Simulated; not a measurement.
# LaSb: stress in a strained cell

Aim: deform LaSb (z strained by +3 % at fixed volume) and compute stress, forces and field gradients with LAPW, PAW and all-electron datasets made for the crystal.

Method: DFT PBE, scalar-relativistic.

1 further run of the same task is left out (set aside as unsound or not needed).

### 1 Starting point

The structure is cubic, space group Fm-3m (No. 225). Conventional cell: a = 6.551 Å, b = 6.551 Å, c = 6.551 Å, α = 90.00°, β = 90.00°, γ = 90.00°. La (site symmetry m-3m) has 6 Sb at 3.28 Å as nearest neighbours. Sb (site symmetry m-3m) is surrounded by 6 La at 3.28 Å.

As a file:

```cif
data_structure
_symmetry_space_group_name_H-M 'P 1'
_symmetry_Int_Tables_number 1
_cell_length_a 4.6319
_cell_length_b 4.6319
_cell_length_c 4.6319
_cell_angle_alpha 60.000
_cell_angle_beta 60.000
_cell_angle_gamma 60.000
_cell_volume 70.27
loop_
_atom_site_label
_atom_site_type_symbol
_atom_site_fract_x
_atom_site_fract_y
_atom_site_fract_z
_atom_site_occupancy
La1 La 0.00000 0.00000 0.00000 1
Sb1 Sb 0.50000 0.50000 0.50000 1
```

Atoms are numbered in the order of the input: La1, Sb2.

### 2 The deformed structure

Space group Fm-3m before, I4/mmm after.

### 3 LAPW, all electrons

File input.yaml:

```yaml
crystal:
  lattice:
    - [0.0, 3.2272324538, 3.3735417194]
    - [3.2272324538, 0.0, 3.3735417194]
    - [3.2272324538, 3.2272324538, 0.0]
  atoms:
    - { symbol: La, position: [0.0, 0.0, 0.0] }
    - { symbol: Sb, position: [0.5, 0.5, 0.5] }
kpoints:
  mp_grid: { grid: [11, 11, 11] }
scf:
  occupations: { method: fermi_dirac, width: 0.03 }
hamiltonian:
  xc: pbe
  pseudopotentials: { kind: all_electron, lapw: { basis_error: 0.0005 } }
output:
  forces: true
  stress: true
  eigenvalues: true
```

Run with:

```sh
dft run input.yaml --threads 1 --pin off --max-ram 2048MiB --backend cpu --events-out ev --progress --plain --runs-dir out
```

Log, cut to the lines that bear on the results:

```text
LAPW: plane waves up to 6.836 Å⁻¹, error target 5.0e-4 eV per atom; small_component_spin mean_spin; Sb in spheres of 1.649 Å, 23 of its electrons in bands, Dirac shells []; La in spheres of 1.578 Å, 29 of its electrons in bands, Dirac shells []
[...]
Pseudopotentials: kind: all_electron
Pseudopotential: La, LAPW, valence charge 29, Koelling and Harmon's equation, gaussian nucleus
Pseudopotential: Sb, LAPW, valence charge 23, Koelling and Harmon's equation, gaussian nucleus
Functional definition: PBE
[...]
Crystal: 2 atoms, lattice volume = 70.271 Å³
Basis set: ecut = 178.03614629861212 eV, 371 PW (Γ), FFT grids on a1−a2, a2, a3, exchange–correlation at level 2
Bands: 32, of which v1, the nominal top of the filled ones, is band 26 counted from 1 (25 counted from 0)
Symmetry: 16 space group operations
Space group: I4/mmm (ITA 139), of the structure as read, at distance tolerance 4.1e-5 Å
k-points: 126 of 1331
[...]
SCF iter   1: F=—  HF=-407478.971270 eV  |F-HF|=—  |Δ(HF+E_count)|=         —  Δρ=1.61e-2  dr2=4.05e-1  ethr=7.80e-4  ⟨swp⟩=2.0  Hψ=25522  notcnv=0
[...]
the basis was enlarged: its passes take 248.3 KiB over the memory plan, 1 of 1 planned eigensolver slots
[...]
SCF iter   8: F=-407478.917684 eV  HF=-407478.917684 eV  |F-HF|=4.42e-9  |Δ(HF+E_count)|=   4.87e-7  Δρ=1.53e-6  dr2=1.17e-9  ethr=1.77e-9  ⟨swp⟩=2.9  Hψ=13218  notcnv=0
[...]
SCF converged after 8 iterations
Free energy (F): -407478.917684 eV
[...]
E sigma→0 (E₀):  -407478.917387 eV
Entropy (-TS):   -0.000594 eV (-0.297 meV/atom)
Fermi energy:    12.045470 eV
[...]
--- Forces (eV/Å), atoms counted from 1 ---
  atom   1  La     0.00000000     0.00000000     0.00000000
  atom   2  Sb     0.00000000     0.00000000     0.00000000
[...]
--- Stress (GPa, compression-positive) ---
        1.766333       0.000000       0.000000
        0.000000       1.766333       0.000000
        0.000000       0.000000      -2.779079
  P = ⅓ Tr σ = 0.2512 GPa (2.512 kbar)
--- Band table (eV; the first three rows and the last of 126) ---
[...]
```

Wall time 29 s (1 thread, shared host).

In short: pressure 0.25 GPa; no gap.

### 4 Frozen-core PAW

Changes to input.yaml since step 3:

```diff
@@ -14,3 +14,3 @@
   xc: pbe
-  pseudopotentials: { kind: all_electron, lapw: { basis_error: 0.0005 } }
+  pseudopotentials: { kind: paw }
 output:
@@ -19 +19,2 @@
   eigenvalues: true
+  efg: { contact_densities: true }
```

Run with:

```sh
dft run input.yaml --threads 1 --pin off --max-ram 2048MiB --backend cpu --events-out ev --progress --plain --runs-dir out
```

Log, cut to the lines that bear on the results:

```text
Sb, La: output.efg is read without spin–orbit coupling, which moves field gradients at and beside such atoms by some per cent and up to a factor of two; PAW files take it under magnetization.noncollinear and magnetization.spin_orbit
[...]
Pseudopotentials: kind: paw
Pseudopotential: La, paw, valence charge 11, recommended cutoff 420 eV (normal)
Pseudopotential: Sb, paw, valence charge 15, recommended cutoff 420 eV (normal)
[... 1 set-up line as earlier in the session ...]
[...]
Crystal: 2 atoms, lattice volume = 70.271 Å³
Basis set: ecut = 420 eV, 1387 PW (Γ), exchange–correlation on 64×64×64 points (8 copies of the dense FFT grid, shifted against one another)
Bands: 17, of which v1, the nominal top of the filled ones, is band 13 counted from 1 (12 counted from 0)
[... 2 set-up lines as earlier in the session ...]
k-points: 126 of 1331
[...]
  atom   1  La    -0.00000000     0.00000000     0.00000000
  atom   2  Sb     0.00000000     0.00000000     0.00000000
[...]
--- Stress (GPa, compression-positive) ---
        1.747302       0.000000       0.000000
        0.000000       1.747302       0.000000
        0.000000       0.000000      -2.793446
  P = ⅓ Tr σ = 0.2337 GPa (2.337 kbar)
--- PAW observables at the nuclei: V_zz in 10²¹ V/m², potentials from the cell's mean, atoms counted from 1 ---
  atom   1  La V_zz =    +5.581501   η = 0.0000   by run symmetry: allowed
            electrostatic potential = -9874.198351 V   contact ρ = 2247068.343920 e/Å³
  atom   2  Sb V_zz =    +5.206514   η = 0.0000   by run symmetry: allowed
            electrostatic potential = -8410.829968 V   contact ρ = 1350060.481517 e/Å³
--- Band table (eV; the first three rows and the last of 126) ---
  k-point 0: bands = ["-23.2927", "-18.3317", "-18.3297", "-18.3067", "-18.3067", "-18.3004", "-6.9063", "-6.9063", "-6.9061", "0.4338", "9.4255", "9.5259", "9.5259", "10.4080", "10.7016", "10.7016", "11.0720"]
[...]
```

Wall time 8.2 s (1 thread, shared host).

This run gives: pressure 0.23 GPa; no gap; Vzz La1 5.58 (η = 0.00), Sb2 5.21 (η = 0.00) (10²¹ V/m²).

### 5 All-electron PAW on datasets made for the crystal

Changes to input.yaml since step 4:

```diff
@@ -14,3 +14,3 @@
   xc: pbe
-  pseudopotentials: { kind: paw }
+  pseudopotentials: { kind: all_electron, datasets: crystal }
 output:
```

Run with:

```sh
dft run input.yaml --threads 1 --pin off --max-ram 2048MiB --backend cpu --events-out ev --progress --plain --runs-dir out
```

Log, cut to the lines that bear on the results:

```text
[...]
Sb, La: output.efg is read without spin–orbit coupling, which moves field gradients at and beside such atoms by some per cent and up to a factor of two; PAW files take it under magnetization.noncollinear and magnetization.spin_orbit
[...]
[... 1 set-up line as earlier in the session ...]
Pseudopotential: La, paw, valence charge 11, recommended cutoff 260 eV (normal), Koelling and Harmon's equation, gaussian nucleus
Pseudopotential: Sb, paw, valence charge 15, recommended cutoff 260 eV (normal), Koelling and Harmon's equation, gaussian nucleus
[... 1 set-up line as earlier in the session ...]
[...]
Crystal: 2 atoms, lattice volume = 70.271 Å³
Basis set: ecut = 260 eV, 661 PW (Γ), exchange–correlation on 50×50×50 points (8 copies of the dense FFT grid, shifted against one another)
Bands: 17, of which v1, the nominal top of the filled ones, is band 13 counted from 1 (12 counted from 0)
[...]
--- Forces (eV/Å), atoms counted from 1 ---
  atom   1  La    -0.00000000     0.00000000     0.00000000
  atom   2  Sb     0.00000000     0.00000000    -0.00000000
[...]
--- Stress (GPa, compression-positive) ---
        1.765831       0.000000       0.000000
        0.000000       1.765831      -0.000000
        0.000000       0.000000      -2.779235
  P = ⅓ Tr σ = 0.2508 GPa (2.508 kbar)
--- PAW observables at the nuclei: V_zz in 10²¹ V/m², potentials from the cell's mean, atoms counted from 1 ---
  atom   1  La V_zz =    +5.677954   η = 0.0000   by run symmetry: allowed
            electrostatic potential = -9874.346593 V   contact ρ = 2246640.879721 e/Å³
  atom   2  Sb V_zz =    +5.192452   η = 0.0000   by run symmetry: allowed
            electrostatic potential = -8410.784940 V   contact ρ = 1349945.577765 e/Å³
--- Band table (eV; the first three rows and the last of 126) ---
  k-point 0: bands = ["-20.5621", "-15.6069", "-15.6065", "-15.5825", "-15.5825", "-15.5774", "-4.1778", "-4.1778", "-4.1766", "3.1615", "12.1568", "12.2570", "12.2570", "13.1352", "13.4289"]
[...]
```

Run time: 21 s. Hardware: 1 thread, shared host.

This run gives: pressure 0.25 GPa; no gap; Vzz La1 5.68 (η = 0.00), Sb2 5.19 (η = 0.00) (10²¹ V/m²).

### 6 Side by side

Stress (GPa, compression positive):

```
          method    xx    yy     zz    yz    xz    xy
            LAPW  1.77  1.77  -2.78  0.00  0.00  0.00
             PAW  1.75  1.75  -2.79  0.00  0.00  0.00
crystal datasets  1.77  1.77  -2.78  0.00  0.00  0.00
```

| method | pressure (GPa) | Vzz La1 (10²¹ V/m²) | Vzz Sb2 (10²¹ V/m²) | SCF cycles, all passes | time |
| --- | --- | --- | --- | --- | --- |
| LAPW | 0.25 | – | – | 8 | 29 s |
| PAW | 0.23 | 5.58 | 5.21 | 6 | 8.2 s |
| crystal datasets | 0.25 | 5.68 | 5.19 | 9 | 21 s |

### 7 Outcome

| quantity | value |
| --- | --- |
| pressure | LAPW 0.25, PAW 0.23, crystal datasets 0.25 GPa |
| largest shear or deviatoric stress (LAPW) | 3.03 GPa |

In words: The largest part of the stress beyond the pressure is 3.03 GPa in size, in the zz component; the atoms are carried along and not relaxed. No run of the undeformed cell stands beside it, so the pressure holds what the given cell had before the change. PAW: stress within 0.02 GPa of LAPW. Crystal datasets: stress within 0.01 GPa of LAPW. Spin-orbit coupling is left out, though the cell holds La; in elements this heavy it can shift bands and gaps by tenths of an eV.
